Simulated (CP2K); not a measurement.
**CH5GeO2S (SMILES C[S](=O)(=O)[GeH2]) at AM1**

What is the vertical ionisation energy of CH5GeO2S at AM1? 

The calculation is run with CP2K 2026.2.

1 further run of the same task is left out (set aside as unsound or not needed).

**1. The structure to begin with**

CH5GeO2S: 10 atoms, total charge 0, spin state doublet. SMILES: `C[S](=O)(=O)[GeH2]`. Geometry: a GFN2-xTB relaxation, a rough one for these elements and not checked as a minimum. This is one conformer, not always the lowest.

Bond lengths: C1–S2 1.837 Å, S2–O3 1.455 Å, S2–O4 1.444 Å, S2–Ge5 2.333 Å, C1–H6 1.083 Å, C1–H7 1.082 Å, C1–H8 1.083 Å, Ge5–H9 1.577 Å, Ge5–H10 1.564 Å. Some angles: C1–S2–O3 106.9°, C1–S2–O4 107.3°, C1–S2–Ge5 114.9°, O3–S2–O4 117.8°, O3–S2–Ge5 90.3°, O4–S2–Ge5 118.7°, S2–C1–H6 106.8°, S2–C1–H7 107.1°, S2–C1–H8 107.6°, S2–Ge5–H9 90.8°.

**2. A single-point energy at AM1**

mol.inp

```
&GLOBAL
   PROJECT mol
   RUN_TYPE ENERGY
   PRINT_LEVEL MEDIUM
&END GLOBAL

&FORCE_EVAL
   METHOD QS
   &DFT
      MULTIPLICITY 2
      LSD T
      &QS
         METHOD AM1
         EPS_DEFAULT 1.0E-10
         &SE
            &COULOMB
               CUTOFF [angstrom] 50
               RC_RANGE [angstrom] 0
            &END COULOMB
            &EXCHANGE
               CUTOFF [angstrom] 50
               RC_RANGE [angstrom] 0
            &END EXCHANGE
         &END SE
      &END QS
      &POISSON
         PERIODIC NONE
         POISSON_SOLVER ANALYTIC
      &END POISSON
      # self-consistent field
      &SCF
         SCF_GUESS ATOMIC
         EPS_SCF 1.0E-06
         MAX_SCF 40
         &OT
            MINIMIZER DIIS
            PRECONDITIONER FULL_ALL
         &END OT
         &OUTER_SCF
            EPS_SCF 1.0E-06
            MAX_SCF 8
         &END OUTER_SCF
      &END SCF
      &PRINT
         &MOMENTS
            PERIODIC F
            REFERENCE COM
            MAX_MOMENT 1
         &END MOMENTS
         &MO_CUBES
            NLUMO 5
            NHOMO -1
            WRITE_CUBE F
         &END MO_CUBES
         &HIRSHFELD OFF
         &END HIRSHFELD
      &END PRINT
   &END DFT
   &SUBSYS
      &CELL
         ABC 20 20.1 19.1
         PERIODIC NONE
      &END CELL
      &COORD
         C     -1.091090    -1.003220     0.264360
         S      0.389750    -0.305690    -0.568940
         O      1.505330    -0.457750     0.352130
         O      0.494090    -0.939960    -1.861750
         Ge     0.586760     2.015710    -0.440430
         H     -0.888500    -2.053300     0.437570
         H     -1.214910    -0.467070     1.196310
         H     -1.934240    -0.870300    -0.401590
         H      0.059710     1.999140     1.046190
         H      2.093100     2.082430    -0.023860
      &END COORD
      &TOPOLOGY
         &CENTER_COORDINATES
         &END CENTER_COORDINATES
      &END TOPOLOGY
   &END SUBSYS
&END FORCE_EVAL
```

Run with:

```sh
$ OMP_NUM_THREADS=1 cp2k.psmp -i mol.inp > mol.out 2>&1
```

Log:

```text
CP2K| version string:                                       CP2K version 2026.2
[...]
 GLOBAL| Method name                                                        CP2K
[...]
 GLOBAL| Run type                                                         ENERGY
[...]
                             - Atoms:                                         10
[...]
                             - Spherical basis functions:                     25
[...]
 Number of electrons:                                                         16
[...]
     1 OT DIIS     0.15E+00    0.0     0.18146953       -35.3032516375 -3.53E+01
[...]
    25 OT DIIS     0.15E+00    0.0     0.00000038       -40.8243580347  5.44E-09
  *** SCF run converged in    25 steps ***
  Core-core repulsion energy [eV]:                           2312.30077481092439
  Core Hamiltonian energy [eV]:                             -1812.61844282031439
  Two-electron integral energy [eV]:                        -3221.13921834031680
  Electronic energy [eV]:                                   -3423.18805199047301
  Total energy [eV]:                                        -1110.88727717954839
  Atomic reference energy [eV]:                              1111.07082436152291
  Heat of formation [kcal/mol]:                                 4.23269890469044
[...]
 SE_DIPOLE| Moment [Debye]          3.00391062      -0.39272537      -1.72673842
 SE_DIPOLE| Derivative [a.u.]       0.00000000       0.00000000       0.00000000
 *** WARNING in qs_scf_post_se.F:140 :: Printing of MO cube files not ***
 *** implemented for Semi-Empirical method.                           ***
 ENERGY| Total FORCE_EVAL ( QS ) energy [hartree]            -40.824358034694065
[...]
```

Run time: 2.8 s. Hardware: 1 thread of Arm Neoverse V1, shared host.

**3. The singlet cation, same level**

mol.inp

```
&GLOBAL
    PROJECT_NAME mol
    RUN_TYPE ENERGY
    PRINT_LEVEL MEDIUM
&END GLOBAL

&FORCE_EVAL
    METHOD QS
    &DFT
        CHARGE 1
        MULTIPLICITY 1
        &QS
            METHOD AM1
            EPS_DEFAULT 1.0E-10
            &SE
                &COULOMB
                    CUTOFF [angstrom] 50
                    RC_RANGE [angstrom] 0
                &END COULOMB
                &EXCHANGE
                    CUTOFF [angstrom] 50
                    RC_RANGE [angstrom] 0
                &END EXCHANGE
            &END SE
        &END QS
        &POISSON
            PERIODIC NONE
            POISSON_SOLVER ANALYTIC
        &END POISSON
        &SCF
            SCF_GUESS ATOMIC
            EPS_SCF 1.0E-06
            MAX_SCF 100
            ADDED_MOS 2
            &DIAGONALIZATION
                ALGORITHM STANDARD
            &END DIAGONALIZATION
            &MIXING
                METHOD DIRECT_P_MIXING
                ALPHA 0.4
            &END MIXING
        &END SCF
        &PRINT
            &MOMENTS
                PERIODIC F
                REFERENCE COM
                MAX_MOMENT 1
            &END MOMENTS
            &MO ON
                ENERGIES T
                OCCUPATION_NUMBERS T
                NDIGITS 6
                &EACH
                    QS_SCF 0
                &END EACH
                ADD_LAST NUMERIC
            &END MO
            &HIRSHFELD OFF
            &END HIRSHFELD
        &END PRINT
    &END DFT
    &SUBSYS
        &CELL
            ABC [angstrom] 20 20.1 19.1
            PERIODIC NONE
        &END CELL
        &COORD
            C     -1.091090    -1.003220     0.264360
            S      0.389750    -0.305690    -0.568940
            O      1.505330    -0.457750     0.352130
            O      0.494090    -0.939960    -1.861750
            Ge     0.586760     2.015710    -0.440430
            H     -0.888500    -2.053300     0.437570
            H     -1.214910    -0.467070     1.196310
            H     -1.934240    -0.870300    -0.401590
            H      0.059710     1.999140     1.046190
            H      2.093100     2.082430    -0.023860
        &END COORD
        &TOPOLOGY
            &CENTER_COORDINATES
            &END CENTER_COORDINATES
        &END TOPOLOGY
    &END SUBSYS
&END FORCE_EVAL
```

Run with:

```sh
$ OMP_NUM_THREADS=1 cp2k.psmp mol.inp > mol.out
```

Log:

```text
CP2K| version string:                                       CP2K version 2026.2
[...]
 GLOBAL| Method name                                                        CP2K
[...]
 GLOBAL| Run type                                                         ENERGY
[...]
                             - Atoms:                                         10
[...]
                             - Spherical basis functions:                     25
[...]
 Number of electrons:                                                         30
[...]
     1 P_Mix/Diag. 0.40E+00    0.0     0.79404600       -34.4460792790 -3.44E+01
[...]
    29 DIIS/Diag.  0.18E-06    0.0     0.00000079       -40.4729045741  8.38E-13
  *** SCF run converged in    29 steps ***
  Core-core repulsion energy [eV]:                           2312.30077481092439
  Core Hamiltonian energy [eV]:                             -1774.19463177709713
  Two-electron integral energy [eV]:                        -3278.85977037716611
  Electronic energy [eV]:                                   -3413.62451696568041
  Total energy [eV]:                                        -1101.32374215475579
  Atomic reference energy [eV]:                              1111.07082436152291
  Heat of formation [kcal/mol]:                               224.77307325933145
[...]
 SE_DIPOLE| Moment [Debye]          3.84775787      -3.05415745      -0.95549712
 SE_DIPOLE| Derivative [a.u.]       0.00000000       0.00000000       0.00000000
 ENERGY| Total FORCE_EVAL ( QS ) energy [hartree]            -40.472904574068679
[...]
```

Wall time 0.3 s (1 thread of Arm Neoverse V1, shared host).

**4. Outcome**

Level: AM1.

```
                                          quantity           value
                    doublet CH5GeO2S: total energy    -40.82436 Eh
                   doublet CH5GeO2S: dipole moment          3.49 D
               doublet CH5GeO2S: heat of formation    4.2 kcal/mol
                      singlet cation: total energy    -40.47290 Eh
                       singlet cation: HOMO energy       -16.11 eV
                       singlet cation: LUMO energy        -8.94 eV
                     singlet cation: HOMO–LUMO gap         7.17 eV
                 singlet cation: heat of formation  224.8 kcal/mol
vertical ionisation energy (to the singlet cation)        9.564 eV
```

Removing an electron at fixed nuclei costs 9.56 eV (221 kcal/mol). Only the singlet of the ionised species was computed; a triplet could lie lower.
